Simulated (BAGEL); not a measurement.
**CH5BOS (SMILES COBS) at PBE0/def2-SVP (density fitting with qzvpp-jkfit)**

What is the energy change on altering one bond length of CH5BOS at PBE0/def2-SVP (density fitting with qzvpp-jkfit)? 

The results are computed with BAGEL 1.2.2.

1 further run of the same task is left out (set aside as unsound or not needed).

**1. The system as given**

CH5BOS has 9 atoms, charge 0, and is taken as a singlet. SMILES: `COBS`. The coordinates come from a PBE0-D4/def2-TZVP relaxation. This is one conformer, not always the lowest.

Bond lengths: C1–O2 1.412 Å, O2–B3 1.343 Å, B3–S4 1.807 Å, C1–H5 1.094 Å, C1–H6 1.092 Å, C1–H7 1.092 Å, B3–H8 1.199 Å, S4–H9 1.341 Å. Some angles: C1–O2–B3 121.9°, O2–B3–S4 117.2°, O2–C1–H5 111.4°, O2–C1–H6 108.9°, O2–C1–H7 108.9°, O2–B3–H8 121.9°, S4–B3–H8 120.9°, B3–S4–H9 95.3°, H5–C1–H6 109.4°, H5–C1–H7 109.4°.

**2. A single-point energy at PBE0/def2-SVP (density fitting with qzvpp-jkfit)**

Input file job.json:

```json
{ "bagel" : [

{
  "title" : "molecule",
  "basis" : "svp",
  "df_basis" : "qzvpp-jkfit",
  "angstrom" : true,
  "geometry" : [
    { "atom" : "C", "xyz" : [       0.569500,       0.756200,      -1.208400 ] },
    { "atom" : "O", "xyz" : [       0.058000,       0.724300,       0.107400 ] },
    { "atom" : "B", "xyz" : [      -0.311900,      -0.424400,       0.697800 ] },
    { "atom" : "S", "xyz" : [      -0.950000,      -0.317900,       2.384900 ] },
    { "atom" : "H", "xyz" : [       0.616800,      -0.246400,      -1.642400 ] },
    { "atom" : "H", "xyz" : [      -0.075000,       1.387200,      -1.823700 ] },
    { "atom" : "H", "xyz" : [       1.571200,       1.190000,      -1.188400 ] },
    { "atom" : "H", "xyz" : [      -0.226000,      -1.480600,       0.136800 ] },
    { "atom" : "H", "xyz" : [      -1.164300,      -1.634700,       2.518700 ] }
  ]
},

{
  "title" : "ks",
  "xc_func" : "pbe0"
},

{
  "title" : "print",
  "file" : "orbitals.molden",
  "orbitals" : true
}

]}
```

Launch:

```sh
BAGEL_NUM_THREADS=1 BAGEL job.json > job.out
```

Standard output:

```text
* using 1 threads per process

  ===============================================================
  ===============================================================

  *** Geometry ***

  { "atom" : "C", "xyz" : [      1.076199,      1.429011,     -2.283545 ] },
  { "atom" : "O", "xyz" : [      0.109604,      1.368729,      0.202957 ] },
  { "atom" : "B", "xyz" : [     -0.589406,     -0.802000,      1.318651 ] },
  { "atom" : "S", "xyz" : [     -1.795240,     -0.600744,      4.506808 ] },
  { "atom" : "H", "xyz" : [      1.165583,     -0.465629,     -3.103686 ] },
  { "atom" : "H", "xyz" : [     -0.141729,      2.621428,     -3.446294 ] },
  { "atom" : "H", "xyz" : [      2.969138,      2.248774,     -2.245751 ] },
  { "atom" : "H", "xyz" : [     -0.427078,     -2.797929,      0.258515 ] },
  { "atom" : "H", "xyz" : [     -2.200208,     -3.089135,      4.759653 ] },

  Number of auxiliary basis functions:      445

  Since a DF basis is specified, we compute 2- and 3-index integrals:
    o Being stored without compression. Storage requirement is 0.026 GB

  Number of basis functions:       85
  Number of electrons      :       40

    * METHOD: MOLECULE                             0.14

  *** Kohn-Sham DFT ***

    * Removing 16320 points whose weight is below 1.00e-10
    * Grid points: 117834

  === Nuclear Repulsion ===
   144.3856322443

       - DIIS with orbital gradients will be used.

  === KS iteration (pbe0 / svp) ===
      0       -507.37382613          0.11177618           0.28
      1       -479.33322275          0.17860401           0.27
      2       -507.16186209          0.13434207           0.27
      3       -531.24909816          0.09937747           0.27
      4       -534.04048381          0.08698764           0.27
      5       -538.68922099          0.02021757           0.27
      6       -538.78991554          0.01409379           0.27
      7       -538.90255568          0.00275436           0.27
      8       -538.90596585          0.00105966           0.27
      9       -538.90654332          0.00022243           0.27
     10       -538.90656917          0.00004565           0.27
     11       -538.90656976          0.00002730           0.27
     12       -538.90657018          0.00000672           0.27
     13       -538.90657020          0.00000278           0.27
     14       -538.90657021          0.00000076           0.27
     15       -538.90657021          0.00000033           0.27
     16       -538.90657021          0.00000013           0.27
     17       -538.90657021          0.00000008           0.27
     18       -538.90657021          0.00000001           0.27
     19       -538.90657021          0.00000001           0.28
    * SCF iteration converged.

    * Permanent dipole moment:
           (   -0.244802,     0.351896,     0.747309) a.u.

    * METHOD: KS                                   5.96

    * METHOD: PRINT                                0.01

  ===============================================================
```

It took 6.3 s on 1 thread of Intel Xeon 6975P-C (Granite Rapids), shared host; peak memory 0.46 GiB.

**3. The distorted shape**

Input file input.json:

```json
{ "bagel": [

{
  "title": "molecule",
  "basis": "svp",
  "df_basis": "qzvpp-jkfit",
  "angstrom": true,
  "geometry": [
    { "atom": "C", "xyz": [   -0.231855,    0.409162,   -1.224400 ] },
    { "atom": "O", "xyz": [   -0.743355,    0.377262,    0.091400 ] },
    { "atom": "B", "xyz": [   -1.113255,   -0.771438,    0.681800 ] },
    { "atom": "S", "xyz": [   -1.751355,   -0.664938,    2.368900 ] },
    { "atom": "H", "xyz": [   -0.184555,   -0.593438,   -1.658400 ] },
    { "atom": "H", "xyz": [   -0.876355,    1.040162,   -1.839700 ] },
    { "atom": "H", "xyz": [    1.571200,    1.190000,   -1.188400 ] },
    { "atom": "H", "xyz": [   -1.027355,   -1.827638,    0.120800 ] },
    { "atom": "H", "xyz": [   -1.965655,   -1.981738,    2.502700 ] }
  ]
},
{ "title": "ks", "xc_func": "pbe0" },
{ "title": "print", "file": "orbitals.molden", "orbitals": true }

]}
```

Launch:

```sh
BAGEL_NUM_THREADS=1 BAGEL input.json > input.out
```

Standard output:

```text
* using 1 threads per process

  ===============================================================
  ===============================================================

  *** Geometry ***

  { "atom" : "C", "xyz" : [     -0.438142,      0.773204,     -2.313781 ] },
  { "atom" : "O", "xyz" : [     -1.404737,      0.712922,      0.172721 ] },
  { "atom" : "B", "xyz" : [     -2.103747,     -1.457807,      1.288415 ] },
  { "atom" : "S", "xyz" : [     -3.309581,     -1.256551,      4.476572 ] },
  { "atom" : "H", "xyz" : [     -0.348758,     -1.121435,     -3.133922 ] },
  { "atom" : "H", "xyz" : [     -1.656071,      1.965621,     -3.476529 ] },
  { "atom" : "H", "xyz" : [      2.969138,      2.248774,     -2.245751 ] },
  { "atom" : "H", "xyz" : [     -1.941420,     -3.453735,      0.228279 ] },
  { "atom" : "H", "xyz" : [     -3.714550,     -3.744942,      4.729418 ] },

  Number of auxiliary basis functions:      445

  Since a DF basis is specified, we compute 2- and 3-index integrals:
    o Being stored without compression. Storage requirement is 0.026 GB

  Number of basis functions:       85
  Number of electrons      :       40

    * METHOD: MOLECULE                             0.14

  *** Kohn-Sham DFT ***

    * Removing 15400 points whose weight is below 1.00e-10
    * Grid points: 118754

  === Nuclear Repulsion ===
   141.9794143507

       - DIIS with orbital gradients will be used.

  === KS iteration (pbe0 / svp) ===
      0       -507.84541942          0.11153648           0.29
      1       -481.09815568          0.16942408           0.27
      2       -508.04030998          0.13270557           0.27
      3       -532.21683872          0.09574478           0.27
      4       -534.05450425          0.08127709           0.27
      5       -536.85516680          0.03977666           0.27
      6       -538.57732656          0.01673386           0.27
      7       -538.72388450          0.01048096           0.27
      8       -538.77295875          0.00295898           0.27
      9       -538.77939629          0.00203107           0.28
     10       -538.78102467          0.00082726           0.28
     11       -538.78157871          0.00025341           0.27
     12       -538.78160524          0.00011959           0.27
     13       -538.78161318          0.00003233           0.27
     14       -538.78161367          0.00001301           0.27
     15       -538.78161377          0.00000290           0.27
     16       -538.78161377          0.00000178           0.27
     17       -538.78161377          0.00000043           0.27
     18       -538.78161377          0.00000016           0.27
     19       -538.78161377          0.00000005           0.27
     20       -538.78161377          0.00000004           0.27
     21       -538.78161377          0.00000001           0.27
    * SCF iteration converged.

    * Permanent dipole moment:
           (    0.224244,     0.600004,     0.534095) a.u.

    * METHOD: KS                                   6.51

    * METHOD: PRINT                                0.01

  ===============================================================
```

It took 6.9 s on 1 thread of Intel Xeon 6975P-C (Granite Rapids), shared host; peak memory 0.46 GiB.

**4. Outcome**

At PBE0/def2-SVP (density fitting with qzvpp-jkfit):

| quantity | value |
| --- | --- |
| first shape: total energy | -538.90657 Eh |
| first shape: dipole moment | 2.19 D |
| first shape: HOMO energy | -7.37 eV |
| first shape: LUMO energy | 0.31 eV |
| first shape: HOMO–LUMO gap | 7.68 eV |
| distorted shape: total energy | -538.78161 Eh |
| distorted shape: dipole moment | 2.12 D |
| distorted shape: HOMO energy | -7.43 eV |
| distorted shape: LUMO energy | -1.82 eV |
| distorted shape: HOMO–LUMO gap | 5.60 eV |
| energy change with the C1–H7 bond stretched from 1.092 to 1.965 Å | 3.400 eV |

**Reading.** With the C1–H7 bond stretched from 1.092 to 1.965 Å the energy rises by 3.40 eV (328 kJ/mol). The first shape isn't relaxed at this level, so the change isn't measured from a minimum.
